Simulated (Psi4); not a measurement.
**DLPNO-MP2/6-311++G(2d,2p) (DKH2, density fitting, density fitting for correlation, pno convergence normal) run of Be2O2 ((BeO)2 ring)**

Aim: the energy difference between two shapes of Be2O2 ((BeO)2 ring) at DLPNO-MP2/6-311++G(2d,2p) (DKH2, density fitting, density fitting for correlation, pno convergence normal), from 2 runs. 

Program for the calculation: Psi4 1.11.

5 further runs of the same task are left out: 5 set aside as unsound or not needed.

## Step 1: The molecule

The species is Be2O2 (4 atoms), meant as a singlet with charge 0. Geometry: a GFN2-xTB relaxation, a rough one for these elements and not checked as a minimum.

Bond lengths: Be1–O2 1.504 Å, O2–Be3 1.504 Å, Be1–O4 1.504 Å, Be3–O4 1.505 Å. Angles: Be1–O2–Be3 74.2°, O2–Be1–O4 105.8°, O2–Be3–O4 105.7°, Be1–O4–Be3 74.2°.

## Step 2: The energy at DLPNO-MP2/6-311++G(2d,2p) (DKH2, density fitting, density fitting for correlation, pno convergence normal)

be2o2.xyz

```xyz
4
Be2O2
Be    -0.455680    -0.504710    -0.601320
O      1.035230    -0.325600    -0.511090
Be     0.455870     0.504690     0.601620
O     -1.035430     0.325610     0.510790
```

run.py

```python
import numpy as np
from ase.calculators.psi4 import Psi4
from ase.io import read

mol = read('be2o2.xyz')
calc = Psi4(atoms=mol, method='dlpno-mp2', basis='6-311++G(2d,2p)', memory='1600MB', num_threads=1, charge=0, multiplicity=1, label='be2o2', reference='rhf')
calc.psi4.set_options({'scf_type': 'df', 'freeze_core': True, 'pno_convergence': 'normal', 'relativistic': 'dkh', 'dkh_order': 2})
mol.calc = calc

print(f'energy: {mol.get_potential_energy():.6f} eV')
```

Command:

```console
$ python run.py
```

be2o2.dat:

```text
Relativistic analytic gradients are not implemented yet, re-routing to finite differences.

   => Loading Basis Set <=

    Name: 6-311++G(2D,2P)
    Role: ORBITAL
    Keyword: BASIS

         ---------------------------------------------------------
                                   SCF
                              RHF Reference
                        1 Threads,   1525 MiB Core
         ---------------------------------------------------------

  ==> Geometry <==

    Molecular point group: c1
    Full point group: C1

    Geometry (in Angstrom), charge = 0, multiplicity = 1:

       Center              X                  Y                   Z               Mass
    ------------   -----------------  -----------------  -----------------  -----------------
         BE          -0.455650275076    -0.504709594225    -0.601278115502     9.012183065000
         O            1.035259724924    -0.325599594225    -0.511048115502    15.994914619570
         BE           0.455899724924     0.504690405775     0.601661884498     9.012183065000
         O           -1.035400275076     0.325610405775     0.510831884498    15.994914619570

  Running in c1 symmetry.

  Rotational constants: A =      1.13473  B =      0.36621  C =      0.27686 [cm^-1]
  Rotational constants: A =  34018.44903  B =  10978.63992  C =   8300.01045 [MHz]
  Nuclear repulsion =   63.803928603142140

  Charge       = 0
  Multiplicity = 1
  Electrons    = 24
  Nalpha       = 12
  Nbeta        = 12

  ==> Algorithm <==

  SCF Algorithm Type is DF.
  DIIS enabled.
  MOM disabled.
  Fractional occupation disabled.
  Guess Type is SAD.
  Energy threshold   = 1.00e-08
  Density threshold  = 1.00e-08
  Integral threshold = 1.00e-12

  ==> Primary Basis <==

  Basis Set: 6-311++G(2D,2P)
    Blend: 6-311++G(2D,2P)
    Number of shells: 44
    Number of basis functions: 108
    Number of Cartesian functions: 116
    Spherical Harmonics?: true
    Max angular momentum: 2

   => Loading Basis Set <=

    Name: (6-311++G(2D,2P) AUX)
    Role: JKFIT
    Keyword: DF_BASIS_SCF

   => Loading Basis Set <=

    Name: (6-311++G(2D,2P) AUX)
    Role: DECON
    Keyword: BASIS_RELATIVISTIC

  ==> Integral Setup <==

  DFHelper Memory: AOs need 0.030 GiB; user supplied 1.118 GiB.
  SCF_SUBTYPE=INCORE selected. In-core MEM_DF algorithm will be used.
  Using in-core AOs.

  ==> MemDFJK: Density-Fitted J/K Matrices <==

    J tasked:                   Yes
    K tasked:                   Yes
    wK tasked:                   No
    Memory [MiB]:              1144
    Algorithm:                 Core
    Schwarz Cutoff:           1E-12
    Mask sparsity (%):       0.6173
    Fitting Condition:        1E-10

   => Auxiliary Basis Set <=

  Basis Set: (6-311++G(2D,2P) AUX)
    Blend: AUG-CC-PVTZ-JKFIT + DEF2-UNIVERSAL-JKFIT
    Number of shells: 94
    Number of basis functions: 310
    Number of Cartesian functions: 382
    Spherical Harmonics?: true
    Max angular momentum: 4

    Computing 2-order Douglas-Kroll-Hess integrals.
    Adding Douglas-Kroll-Hess corrections to the potential integrals.
  Minimum eigenvalue in the overlap matrix is 9.2240345124E-05.
  Reciprocal condition number of the overlap matrix is 1.1571199413E-05.
    Using symmetric orthogonalization.

  ==> Pre-Iterations <==

  SCF Guess: Superposition of Atomic Densities via on-the-fly atomic UHF (no occupation information).

   -------------------------
    Irrep   Nso     Nmo
   -------------------------
     A        108     108
   -------------------------
    Total     108     108
   -------------------------

  ==> Iterations <==

                           Total Energy        Delta E     RMS |[F,P]|

   @DF-RHF iter SAD:  -177.58859321439357   -1.77589e+02   0.00000e+00
   @DF-RHF iter   1:  -178.91860209095918   -1.33001e+00   8.76565e-03 DIIS/ADIIS
   @DF-RHF iter   2:  -179.05838631716256   -1.39784e-01   7.13608e-03 DIIS/ADIIS
   @DF-RHF iter   3:  -179.26496607107583   -2.06580e-01   2.55817e-04 DIIS/ADIIS
   @DF-RHF iter   4:  -179.26554033052673   -5.74259e-04   7.61698e-05 DIIS
   @DF-RHF iter   5:  -179.26560845199427   -6.81215e-05   2.15782e-05 DIIS
   @DF-RHF iter   6:  -179.26561591420830   -7.46221e-06   4.66478e-06 DIIS
   @DF-RHF iter   7:  -179.26561641099315   -4.96785e-07   1.29822e-06 DIIS
   @DF-RHF iter   8:  -179.26561644951499   -3.85218e-08   4.17326e-07 DIIS
   @DF-RHF iter   9:  -179.26561645184671   -2.33172e-09   2.43516e-07 DIIS
   @DF-RHF iter  10:  -179.26561645240284   -5.56128e-10   3.02360e-08 DIIS
   @DF-RHF iter  11:  -179.26561645241884   -1.60014e-11   4.57870e-09 DIIS
  Energy and wave function converged.

  ==> Post-Iterations <==

    Orbital Energies [Eh]
    ---------------------

    Doubly Occupied:

       1A    -20.498655     2A    -20.498630     3A     -4.684125
       4A     -4.682338     5A     -1.240763     6A     -1.198900
       7A     -0.562413     8A     -0.502408     9A     -0.494151
      10A     -0.485127    11A     -0.441015    12A     -0.405238

    Virtual:

      13A     -0.009901    14A      0.017440    15A      0.046591
      16A      0.054984    17A      0.055078    18A      0.057575
      19A      0.063806    20A      0.071001    21A      0.075276
      22A      0.117190    23A      0.152057    24A      0.162538
      25A      0.169034    26A      0.190989    27A      0.200287
      28A      0.223197    29A      0.289647    30A      0.296495
      31A      0.311468    32A      0.337176    33A      0.342923
      34A      0.355696    35A      0.367213    36A      0.383169
      37A      0.389647    38A      0.395357    39A      0.450062
      40A      0.453555    41A      0.454844    42A      0.465373
      43A      0.474181    44A      0.488525    45A      0.531777
      46A      0.560244    47A      0.587514    48A      0.588123
      49A      0.616184    50A      0.688850    51A      0.740311
      52A      0.776125    53A      0.779111    54A      0.939324
      55A      1.208715    56A      1.210325    57A      1.278763
      58A      1.291805    59A      1.315933    60A      1.363184
      61A      1.364945    62A      1.394145    63A      1.396113
      64A      1.438012    65A      1.440903    66A      1.493915
      67A      1.500640    68A      1.519543    69A      1.527710
      70A      1.553912    71A      1.753554    72A      1.804512
      73A      1.830717    74A      1.900022    75A      1.996233
      76A      2.005428    77A      2.068752    78A      2.081778
      79A      2.112130    80A      2.172771    81A      2.236183
      82A      2.253637    83A      2.362186    84A      2.530617
      85A      2.938919    86A      2.946932    87A      3.041321
      88A      3.041696    89A      5.632813    90A      5.657359
      91A      5.738160    92A      5.798755    93A      5.859439
      94A      5.909342    95A      7.437037    96A      7.447078
      97A      7.471723    98A      7.492622    99A      7.570152
     100A      7.596113   101A      7.706491   102A      7.867277
     103A      7.873066   104A      7.949974   105A      8.792629
     106A      9.427769   107A     51.012919   108A     51.019118

    Final Occupation by Irrep:
              A
    DOCC [    12 ]
    NA   [    12 ]
    NB   [    12 ]

  @DF-RHF Final Energy:  -179.26561645241884

   => Energetics <=

    Nuclear Repulsion Energy =             63.8039286031421398
    One-Electron Energy =                -374.7515629770425107
    Two-Electron Energy =                 131.6820179214815312
    Total Energy =                       -179.2656164524188398

Computation Completed

Properties will be evaluated at   0.000000,   0.000000,   0.000000 [a0]

Properties computed using the SCF density matrix

 Multipole Moments:

 ------------------------------------------------------------------------------------
     Multipole            Electronic (a.u.)      Nuclear  (a.u.)        Total (a.u.)
 ------------------------------------------------------------------------------------

 L = 1.  Multiply by 2.5417464519 to convert [e a0] to [Debye]
 Dipole X            :          0.0011396           -0.0002392            0.0009004
 Dipole Y            :          0.0000981            0.0000184            0.0001165
 Dipole Z            :          0.0015785           -0.0003681            0.0012104
 Magnitude           :                                                    0.0015131

 ------------------------------------------------------------------------------------

	total time  =          1 seconds =       0.02 minutes

  //>>>>>>>>>>>>>>>>>>>>>>>>>>>>>>>>>>>//
  //             DLPNO-MP2             //
  //<<<<<<<<<<<<<<<<<<<<<<<<<<<<<<<<<<<//

   => Loading Basis Set <=

    Name: (6-311++G(2D,2P) AUX)
    Role: RIFIT
    Keyword: DF_BASIS_MP2

   --------------------------------------------
                     DLPNO-MP2
   --------------------------------------------

  DLPNO convergence set to NORMAL.

  Detailed DLPNO thresholds and cutoffs:
    T_CUT_DO     = 1.000e-02
    T_CUT_PNO    = 1.000e-08
    T_CUT_DO_IJ  = 1.000e-05
    T_CUT_PRE    = 1.000e-06
    T_CUT_DO_PRE = 3.000e-02
    T_CUT_MKN    = 1.000e-03
    T_CUT_CLMO   = 1.000e-04
    T_CUT_CPAO   = 1.000e-04
    S_CUT        = 1.000e-08
    F_CUT        = 1.000e-05

  ==> Boys Localizer <==

    Convergence =   1.000E-12
    Maxiter     =        1000

    Iteration                   Metric       Residual
    @Boys    0   1.5064844666953854E-04              -
    @Boys    1   3.7157955521358161E+01   2.466524E+05
    @Boys    2   3.8737022205933116E+01   4.249606E-02
    @Boys    3   3.9265957102882169E+01   1.365451E-02
    @Boys    4   3.9276903419705818E+01   2.787737E-04
    @Boys    5   3.9277603781163755E+01   1.783138E-05
    @Boys    6   3.9277762209216093E+01   4.033547E-06
    @Boys    7   3.9277845344480696E+01   2.116599E-06
    @Boys    8   3.9277885369813731E+01   1.019031E-06
    @Boys    9   3.9277898172872355E+01   3.259610E-07
    @Boys   10   3.9277903071663800E+01   1.247213E-07
    @Boys   11   3.9277905190788260E+01   5.395208E-08
    @Boys   12   3.9277906217700625E+01   2.614478E-08
    @Boys   13   3.9277907119740448E+01   2.296558E-08
    @Boys   14   3.9277907929250205E+01   2.060980E-08
    @Boys   15   3.9277908656848957E+01   1.852438E-08
    @Boys   16   3.9277909195086373E+01   1.370331E-08
    @Boys   17   3.9277909778597909E+01   1.485597E-08
    @Boys   18   3.9277910564596041E+01   2.001120E-08
    @Boys   19   3.9277911212851073E+01   1.650432E-08
    @Boys   20   3.9277911813477971E+01   1.529172E-08
    @Boys   21   3.9277912516352920E+01   1.789492E-08
    @Boys   22   3.9277913127052102E+01   1.554816E-08
    @Boys   23   3.9277913666041336E+01   1.372245E-08
    @Boys   24   3.9277914325898294E+01   1.679969E-08
    @Boys   25   3.9277914907920341E+01   1.481805E-08
    @Boys   26   3.9277915505020886E+01   1.520194E-08
    @Boys   27   3.9277916034802260E+01   1.348802E-08
[... 615 lines of this table left out ...]
    @Boys  643   3.9277956473784897E+01   1.689979E-12
    @Boys  644   3.9277956473839104E+01   1.380095E-12
    @Boys  645   3.9277956473896204E+01   1.453722E-12
    @Boys  646   3.9277956473952891E+01   1.443229E-12
    @Boys  647   3.9277956474019213E+01   1.688531E-12
    @Boys  648   3.9277956474073804E+01   1.389864E-12
    @Boys  649   3.9277956474128644E+01   1.396195E-12
    @Boys  650   3.9277956474175099E+01   1.182732E-12
    @Boys  651   3.9277956474226642E+01   1.312257E-12
    @Boys  652   3.9277956474288558E+01   1.576373E-12
    @Boys  653   3.9277956474331205E+01   1.085769E-12
    @Boys  654   3.9277956474372587E+01   1.053568E-12
    @Boys  655   3.9277956474406857E+01   8.724862E-13

    Boys Localizer converged.

  ==> Forming Local MO Domains <==

    Auxiliary BFs per Local MO:
      Average =  400 AUX BFs (3 atoms)
      Min     =  308 AUX BFs (3 atoms)
      Max     =  414 AUX BFs (4 atoms)

    Projected AOs per Local MO:
      Average =  108 PAOs (4 atoms)
      Min     =  108 PAOs (4 atoms)
      Max     =  108 PAOs (4 atoms)

    Local MOs per Local MO:
      Average =    8 LMOs
      Min     =    8 LMOs
      Max     =    8 LMOs

    Screened 0 of 64 LMO pairs (0.00 %)
             0 pairs met overlap criteria
             8 pairs met energy criteria

    Screened LMO pair energy =  0.000000000000

  ==> Merging LMO Domains into LMO Pair Domains <==

    Auxiliary BFs per Local MO pair:
      Average =  412 AUX BFs (3 atoms)
      Min     =  308 AUX BFs (3 atoms)
      Max     =  414 AUX BFs (4 atoms)

    Local MOs per Local MO pair:
      Average =    8 LMOs
      Min     =    8 LMOs
      Max     =    8 LMOs

    Projected AOs per Local MO pair:
      Average =  108 PAOs (4 atoms)
      Min     =  108 PAOs (4 atoms)
      Max     =  108 PAOs (4 atoms)

    Coefficient sparsity in AO -> LMO transform:   0.00 %
    Coefficient sparsity in AO -> PAO transform:   0.00 %
    Coefficient sparsity in combined transforms:   0.00 %

    Storing transformed LMO/PAO integrals in sparse format.
    Required memory: 0.003 GiB (0.00 % reduction from dense format)

  ==> Transforming 3-Index Integrals to LMO/PAO basis <==

  ==> Forming Pair Natural Orbitals <==

    Natural Orbitals per Local MO pair:
      Avg:  54 NOs
      Min:  45 NOs
      Max:  62 NOs

    PNO truncation energy = -0.000025201368

  ==> Local MP2 <==

    E_CONVERGENCE = 1.00e-06
    R_CONVERGENCE = 1.00e-06

                     Corr. Energy    Delta E     Max R
  @LMP2 iter   0:  -0.510634174973 -5.106e-01  4.877e-04
  @LMP2 iter   1:  -0.518455804995 -7.822e-03  1.567e-04
  @LMP2 iter   2:  -0.518884266839 -4.285e-04  4.009e-05
  @LMP2 iter   3:  -0.518929999911 -4.573e-05  1.070e-05
  @LMP2 iter   4:  -0.518932462876 -2.463e-06  1.789e-06
  @LMP2 iter   5:  -0.518932559072 -9.620e-08  4.727e-07

  Total DLPNO-MP2 Correlation Energy:  -0.518957760440
    MP2 Correlation Energy:            -0.518932559072
    LMO Truncation Correction:          0.000000000000
    PNO Truncation Correction:         -0.000025201368

	total time  =          0 seconds =       0.00 minutes
```

On the terminal:

```text
energy: -4892.187450 eV
```

It took 2.7 s on 1 thread of Intel Xeon at 2.60GHz (Ice Lake), shared host; peak memory 0.24 GiB.

(Continued in part 2 of 2.)
